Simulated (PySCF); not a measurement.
# C₂₅H₃₂O₄: NMR shifts, electronic excitations

Aim: compute the NMR shifts, electronic excitations of C₂₅H₃₂O₄ (`CC(C)(c1ccc(O[C@@H]2CCCCO2)cc1)c1ccc(O[C@H]2CCCCO2)cc1`).

Computed with PySCF 2.14.0 and routines of our own; the level stands in each step. Atoms count from 0.

## 1. The starting structure

61 atoms, charge 0, multiplicity 1; geometry from: GFN2-xTB.

## 2. NMR shifts: GIAO HF/3-21G

Job settings and geometry (Å):

```
{"job": {"kind": "nmr", "basis": "3-21G", "pop": false, "xc": "HF"}, "charge": 0, "multiplicity": 1}
C      0.162789     3.317004    -1.720844
C      0.040913     2.668199    -0.333798
C      0.248755     3.756769     0.729062
C      1.097861     1.605806    -0.079085
C      0.948733     0.764013     1.021905
C      1.914244    -0.161623     1.352337
C      3.069868    -0.277624     0.581716
O      4.000100    -1.192679     1.011686
C      5.285265    -1.132797     0.486451
C      6.219377    -1.915289     1.427715
C      7.309452    -2.617907     0.614975
C      7.733411    -1.717181    -0.542099
C      6.526079    -1.511423    -1.470549
O      5.291736    -1.691728    -0.807728
C      3.214390     0.531136    -0.534508
C      2.238902     1.463527    -0.850876
C     -1.333564     2.023770    -0.267347
C     -2.399359     2.553112     0.448676
C     -3.644565     1.956301     0.412178
C     -3.855945     0.809751    -0.346230
O     -5.132876     0.308991    -0.335934
C     -5.489502    -0.661798    -1.288134
C     -7.019934    -0.745016    -1.290083
C     -7.502729    -1.344613     0.027835
C     -6.814105    -2.690849     0.241046
C     -5.301580    -2.492259     0.179551
O     -4.896640    -1.907809    -1.048129
C     -2.792409     0.252995    -1.044143
C     -1.553140     0.862777    -0.999309
H     -0.674800     3.994902    -1.875343
H      0.139762     2.564091    -2.504840
H      1.082319     3.892064    -1.803026
H      1.277148     4.110661     0.682351
H      0.070357     3.363388     1.726707
H     -0.408701     4.605162     0.554738
H      0.057607     0.839575     1.628492
H      1.797319    -0.804331     2.210518
H      5.613705    -0.073638     0.418620
H      6.657449    -1.222283     2.146533
H      5.617864    -2.642345     1.972213
H      6.919746    -3.552087     0.207414
H      8.162484    -2.848954     1.253069
H      8.074994    -0.757721    -0.146729
H      8.554940    -2.162388    -1.103577
H      6.516575    -2.252886    -2.272460
H      6.562476    -0.507097    -1.923957
H      4.074172     0.432860    -1.177262
H      2.392100     2.078980    -1.723090
H     -2.276395     3.443753     1.044175
H     -4.473550     2.368951     0.966101
H     -5.119436    -0.364206    -2.282750
H     -7.323741    -1.377811    -2.125385
H     -7.423861     0.256551    -1.435202
H     -7.242595    -0.665258     0.841427
H     -8.587097    -1.466638     0.012872
H     -7.084023    -3.117343     1.208053
H     -7.116284    -3.385379    -0.545743
H     -4.977353    -1.856283     1.014380
H     -4.767034    -3.443150     0.228154
H     -2.920059    -0.659121    -1.604213
H     -0.731526     0.416264    -1.540305
```

Method: GIAO HF/3-21G NMR shielding, non-relativistic, gas phase.

Run with:

```sh
OMP_NUM_THREADS=2 python large_run.py task.json out
```

One launch serves the whole session: the jobs run in the order shown.

The program printed:

```text
start: PBE on a coarse grid of 48059 points
cycle   1  E = -1263.7955609774  dE =  3.661e+00  |g| = 1.227e+00  |ddm| = 8.463e+00
cycle   2  E = -1263.2841460796  dE =  5.114e-01  |g| = 2.014e+00  |ddm| = 4.037e+00
cycle   3  E = -1264.1089528218  dE = -8.248e-01  |g| = 3.130e-01  |ddm| = 2.714e+00
cycle   4  E = -1264.1293930532  dE = -2.044e-02  |g| = 1.080e-01  |ddm| = 4.916e-01
cycle   5  E = -1264.1311143789  dE = -1.721e-03  |g| = 7.187e-02  |ddm| = 2.152e-01
cycle   6  E = -1264.1325240255  dE = -1.410e-03  |g| = 1.350e-02  |ddm| = 1.086e-01
cycle   7  E = -1264.1325666154  dE = -4.259e-05  |g| = 4.952e-03  |ddm| = 2.340e-02
final grid: 436793 points
cycle   8  E = -1257.7585584949  dE = -1.613e-01  |g| = 1.911e-01  |ddm| = 1.812e+00
cycle   9  E = -1257.7669526182  dE = -8.394e-03  |g| = 7.479e-02  |ddm| = 3.819e-01
cycle  10  E = -1257.7683206266  dE = -1.368e-03  |g| = 2.346e-02  |ddm| = 1.020e-01
cycle  11  E = -1257.7684974059  dE = -1.768e-04  |g| = 6.626e-03  |ddm| = 4.069e-02
cycle  12  E = -1257.7685140121  dE = -1.661e-05  |g| = 2.442e-03  |ddm| = 1.334e-02
cycle  13  E = -1257.7685139677  dE =  4.434e-08  |g| = 1.021e-03  |ddm| = 5.367e-03
cycle  14  E = -1257.7685169138  dE = -2.946e-06  |g| = 2.897e-04  |ddm| = 2.016e-03
cycle  15  E = -1257.7685169461  dE = -3.232e-08  |g| = 1.237e-04  |ddm| = 7.790e-04
cycle  16  E = -1257.7685174465  dE = -5.004e-07  |g| = 6.002e-05  |ddm| = 3.343e-04
converged SCF energy = -1257.7685174465

GIAO shielding tensors (ppm)
atom      isotropic    diamagn.    paramagn.     s11        s22        s33       span
  0 C      184.611     246.481     -61.871    171.027    178.146    204.659     33.632
  1 C      179.229     223.883     -44.654    169.798    180.641    187.249     17.451
  2 C      184.748     247.227     -62.480    171.836    177.523    204.883     33.047
  3 C       79.290     244.092    -164.803      1.984     36.832    199.054    197.070
  4 C       87.960     244.729    -156.770     -8.074     71.558    200.394    208.468
  5 C      100.357     246.360    -146.003     14.942     90.856    195.274    180.332
  6 C       67.999     249.457    -181.458    -15.409     63.314    156.093    171.502
  7 O      257.503     387.235    -129.732    210.108    259.628    302.774     92.665
  8 C      133.644     204.866     -71.222    116.594    128.968    155.370     38.776
  9 C      186.009     238.537     -52.528    168.709    187.619    201.700     32.990
 10 C      199.450     242.996     -43.545    194.344    200.962    203.045      8.701
 11 C      196.069     253.988     -57.919    189.788    199.005    199.414      9.626
 12 C      163.340     219.571     -56.231    137.831    155.983    196.207     58.375
 13 O      344.922     371.369     -26.447    300.490    347.189    387.087     86.597
 14 C      107.503     255.216    -147.713     26.993     92.061    203.454    176.461
 15 C       96.055     252.463    -156.408     -2.883     87.281    203.767    206.650
 16 C       79.793     245.270    -165.477      2.895     37.241    199.243    196.348
 17 C       95.659     253.679    -158.021     -2.209     85.003    204.182    206.391
 18 C      102.291     254.139    -151.848     19.158     93.052    194.663    175.505
 19 C       69.089     251.647    -182.557    -14.844     65.291    156.821    171.665
 20 O      268.700     393.417    -124.717    215.203    275.393    315.503    100.300
 21 C      135.177     206.877     -71.701    115.671    134.885    154.974     39.304
 22 C      187.174     245.271     -58.098    174.032    188.073    199.416     25.384
 23 C      198.701     244.605     -45.903    193.181    200.175    202.748      9.566
 24 C      193.139     245.501     -52.362    187.272    193.672    198.474     11.202
 25 C      164.657     227.724     -63.067    142.262    159.829    191.879     49.618
 26 O      325.633     374.051     -48.418    276.606    324.297    375.996     99.390
 27 C      105.216     249.006    -143.790     20.990     89.677    204.982    183.993
 28 C       87.577     242.757    -155.180     -9.524     71.997    200.258    209.782
 29 H       32.349      36.280      -3.930     27.417     31.414     38.218     10.801
 30 H       31.832      27.627       4.205     28.557     29.564     37.375      8.818
 31 H       31.824      36.114      -4.290     26.921     29.370     39.181     12.260
 32 H       32.428      34.472      -2.044     27.347     31.682     38.256     10.908
 33 H       31.862      28.823       3.039     28.575     29.423     37.588      9.013
 34 H       31.817      37.917      -6.100     26.867     29.237     39.346     12.480
 35 H       26.406      27.927      -1.521     21.543     24.054     33.621     12.078
 36 H       26.585      29.311      -2.726     21.684     27.562     30.509      8.825
 37 H       29.187      24.303       4.884     25.638     29.260     32.664      7.026
 38 H       32.055      34.231      -2.176     26.534     31.442     38.189     11.655
 39 H       31.247      23.735       7.511     24.733     31.419     37.589     12.856
 40 H       31.810      24.328       7.482     27.430     28.966     39.035     11.606
 41 H       32.365      42.236      -9.871     26.193     29.525     41.378     15.186
 42 H       32.474      30.984       1.490     28.602     30.124     38.696     10.094
 43 H       32.323      42.852     -10.529     26.831     29.125     41.013     14.182
 44 H       29.402      30.109      -0.707     23.055     28.245     36.907     13.853
 45 H       29.841      24.633       5.208     22.798     30.701     36.024     13.226
 46 H       26.809      30.009      -3.200     19.953     26.709     33.766     13.812
 47 H       25.959      33.378      -7.419     20.722     24.578     32.578     11.856
 48 H       25.884      34.058      -8.173     20.841     25.077     31.735     10.894
 49 H       26.491      30.499      -4.008     21.572     27.937     29.964      8.391
 50 H       28.348      23.490       4.858     24.445     28.473     32.126      7.682
 51 H       32.230      38.029      -5.799     27.633     29.744     39.314     11.681
 52 H       31.930      32.187      -0.257     26.974     30.269     38.546     11.572
 53 H       31.532      18.401      13.130     26.593     31.141     36.861     10.268
 54 H       32.228      45.418     -13.190     26.238     29.015     41.431     15.193
 55 H       32.602      32.845      -0.242     27.742     29.177     40.887     13.145
 56 H       32.148      37.714      -5.566     27.706     29.333     39.406     11.700
 57 H       29.903      18.411      11.491     23.865     31.909     33.934     10.069
 58 H       29.742      28.555       1.187     23.522     29.084     36.619     13.097
 59 H       26.333      27.265      -0.932     19.794     25.551     33.653     13.859
 60 H       26.358      26.846      -0.488     21.295     23.428     34.350     13.054
```

It took 71 s on 2 threads of Arm Neoverse N1, shared host; peak memory 1.6 GiB.

The references, computed at this level on geometries of the same kind, shield at (ppm): 1H TMS 33.88, 13C TMS 215.0, 17O H2O 340.7. Their shielding less the atom's gives the shift. The references are single molecules in the gas phase, so shifts against H2O, NH3, PH3, H3PO4 or CFCl3 are not on the usual liquid scales and can be off by tens of ppm. Atoms listed in one row are averaged.

```tsv
atoms	environment	σ (ppm)	δ (ppm)
C6, C19	aromatic carbon bearing oxygen	68.5	146.5
C3, C16	substituted aromatic carbon	79.5	135.5
C4, C15, C17, C28	aromatic CH	91.8	123.2
C5, C14, C18, C27	aromatic CH	103.8	111.2
C8, C21	sp3 carbon bearing two oxygens	134.4	80.6
C12, C25	sp3 CH2 bonded to O	164.0	51.0
C1	quaternary sp3 carbon on an aromatic ring	179.2	35.8
C0	methyl carbon	184.6	30.4
C2	methyl carbon	184.7	30.3
C9, C22	sp3 CH2 in a ring	186.6	28.5
C11, C24	sp3 CH2 in a ring	194.6	20.4
C10, C23	sp3 CH2 in a ring	199.1	16.0
H35, H47, H48, H60	hydrogen on an aromatic CH	26.15	7.73
H36, H46, H49, H59	hydrogen on an aromatic CH	26.55	7.33
H37, H50	hydrogen on an sp3 carbon bearing two oxygens	28.77	5.11
H44, H57	hydrogen on an sp3 CH2 bonded to O	29.65	4.23
H45, H58	hydrogen on an sp3 CH2 bonded to O	29.79	4.09
H39, H52	hydrogen on an sp3 CH2 in a ring	31.59	2.29
H40, H53	hydrogen on an sp3 CH2 in a ring	31.67	2.21
H29, H30, H31	hydrogen on a methyl carbon	32.00	1.88
H32, H33, H34	hydrogen on a methyl carbon	32.04	1.85
H38, H51	hydrogen on an sp3 CH2 in a ring	32.14	1.74
H41, H54	hydrogen on an sp3 CH2 in a ring	32.30	1.59
H42, H56	hydrogen on an sp3 CH2 in a ring	32.31	1.57
H43, H55	hydrogen on an sp3 CH2 in a ring	32.46	1.42
O7, O20	ether oxygen	263.1	77.6
O13, O26	ether oxygen	335.3	5.5
```

Ring of atoms C3, C4, C5, C6, C14, C15: NICS(0) -10.7, NICS(1) -12.4, NICS(1)zz -26.2 ppm (means of both faces).

Ring of atoms C8, C9, C10, C11, C12, O13: NICS(0) -6.0, NICS(1) -3.6, NICS(1)zz 1.3 ppm (means of both faces).

## 3. Electronic excitations: TDDFT B3LYP/def2-SVP

Settings changed since step 2:

```diff
@@ -1,2 +1,2 @@
-{"job": {"kind": "nmr", "basis": "3-21G", "pop": false, "xc": "HF"}, "charge": 0, "multiplicity": 1}
+{"job": {"kind": "uv", "basis": "def2-SVP", "grid": 1, "kgrid": 0, "vcut": null, "nstates": 5, "ntriplets": 0, "tda": false, "delta": [], "pop": false, "xc": "B3LYP"}, "charge": 0, "multiplicity": 1}
 C      0.162789     3.317004    -1.720844
```

With the program's defaults for keys left out, this is: TDDFT B3LYP/def2-SVP, vertical, gas phase, core orbitals frozen in the response.

The program printed:

```text
start: PBE on a coarse grid of 48059 points
cycle   1  E = -1269.5683500094  dE =  3.856e+00  |g| = 1.342e+00  |ddm| = 9.666e+00
cycle   2  E = -1268.8829839406  dE =  6.854e-01  |g| = 2.247e+00  |ddm| = 4.926e+00
cycle   3  E = -1269.9638202511  dE = -1.081e+00  |g| = 3.602e-01  |ddm| = 3.566e+00
cycle   4  E = -1269.9885355239  dE = -2.472e-02  |g| = 1.516e-01  |ddm| = 6.049e-01
cycle   5  E = -1269.9925006037  dE = -3.965e-03  |g| = 8.604e-02  |ddm| = 2.860e-01
cycle   6  E = -1269.9944576619  dE = -1.957e-03  |g| = 2.144e-02  |ddm| = 1.490e-01
cycle   7  E = -1269.9945647501  dE = -1.071e-04  |g| = 6.958e-03  |ddm| = 3.457e-02
final grid: 206154 points
cycle   8  E = -1271.8822903288  dE = -8.325e-03  |g| = 1.331e-01  |ddm| = 5.632e-01
cycle   9  E = -1271.8766045720  dE =  5.686e-03  |g| = 2.179e-01  |ddm| = 3.445e-01
cycle  10  E = -1271.8854988984  dE = -8.894e-03  |g| = 1.654e-02  |ddm| = 2.282e-01
cycle  11  E = -1271.8855617254  dE = -6.283e-05  |g| = 5.895e-03  |ddm| = 2.802e-02
cycle  12  E = -1271.8855720148  dE = -1.029e-05  |g| = 2.352e-03  |ddm| = 1.115e-02
cycle  13  E = -1271.8855737377  dE = -1.723e-06  |g| = 4.791e-04  |ddm| = 3.759e-03
cycle  14  E = -1271.8855720198  dE =  1.718e-06  |g| = 1.932e-04  |ddm| = 7.987e-04
cycle  15  E = -1271.8855734455  dE = -1.426e-06  |g| = 4.387e-05  |ddm| = 3.248e-04
converged SCF energy = -1271.8855734455

Static polarisability (au): isotropic 281.062, principal 219.641 258.537 365.008

Singlet excitations
state   eV       nm        f      main configurations
  1   4.9003    253.0   0.04931   H->L 0.88
  2   5.1462    240.9   0.01638   H->L+1 0.53, H-1->L 0.22
  3   5.3067    233.6   0.00328   H-1->L 0.63, H->L+1 0.34
  4   5.4043    229.4   0.11464   H->L+2 0.72, H-1->L+1 0.18
  5   5.5762    222.3   0.09472   H-1->L+1 0.52, H->L+3 0.17, H->L+2 0.16
```

Wall time 6 min (2 threads of Arm Neoverse N1, shared host); peak memory 1.4 GiB.

The orbitals next to the gap, with their largest atomic shares:

```tsv
orbital	eV	atoms
HOMO−4	-7.09	O13 45 %, H45 6 %, C9 6 %
HOMO−3	-6.86	C17 15 %, C18 14 %, C27 14 %
HOMO−2	-6.75	C5 15 %, C4 14 %, C15 13 %
HOMO−1	-6.14	C3 12 %, C16 11 %, C6 10 %
HOMO	-5.76	C16 13 %, C3 12 %, C19 10 %
LUMO	-0.20	C18 13 %, C28 13 %, C5 11 %
LUMO+1	0.10	C28 16 %, C18 13 %, C4 12 %
LUMO+2	0.22	C6 18 %, C3 17 %, C16 10 %
LUMO+3	0.41	C16 16 %, C19 14 %, C3 11 %
```

With each of the 5 states as a Gaussian band of 0.4 eV half-width at 1/e, the curve within the window shown has maxima at 228 nm (ε 8,800) L/(mol cm). Beyond the last state computed it falls off for lack of states. The curve at chosen wavelengths:

(nm, ε (L/mol/cm)): (211, 3386), (214, 4743), (217, 6127), (220, 7355), (223, 8266), (226, 8761), (229, 8824), (233, 8341), (236, 7693), (239, 6925), (242, 6132), (245, 5373), (248, 4677), (251, 4052), (254, 3491), (257, 2984), (260, 2523), (263, 2104), (266, 1726), (270, 1290), (273, 1014), (276, 781), (279, 591), (282, 439), (285, 320), (288, 229)

Further results of this job:

```tsv
property	computed
dipole moment (D)	1.23
polarisability (Å³)	41.65
HOMO–LUMO gap (eV)	5.56
−ε(HOMO) (eV)	5.76
```

[end of part 1 of 2]
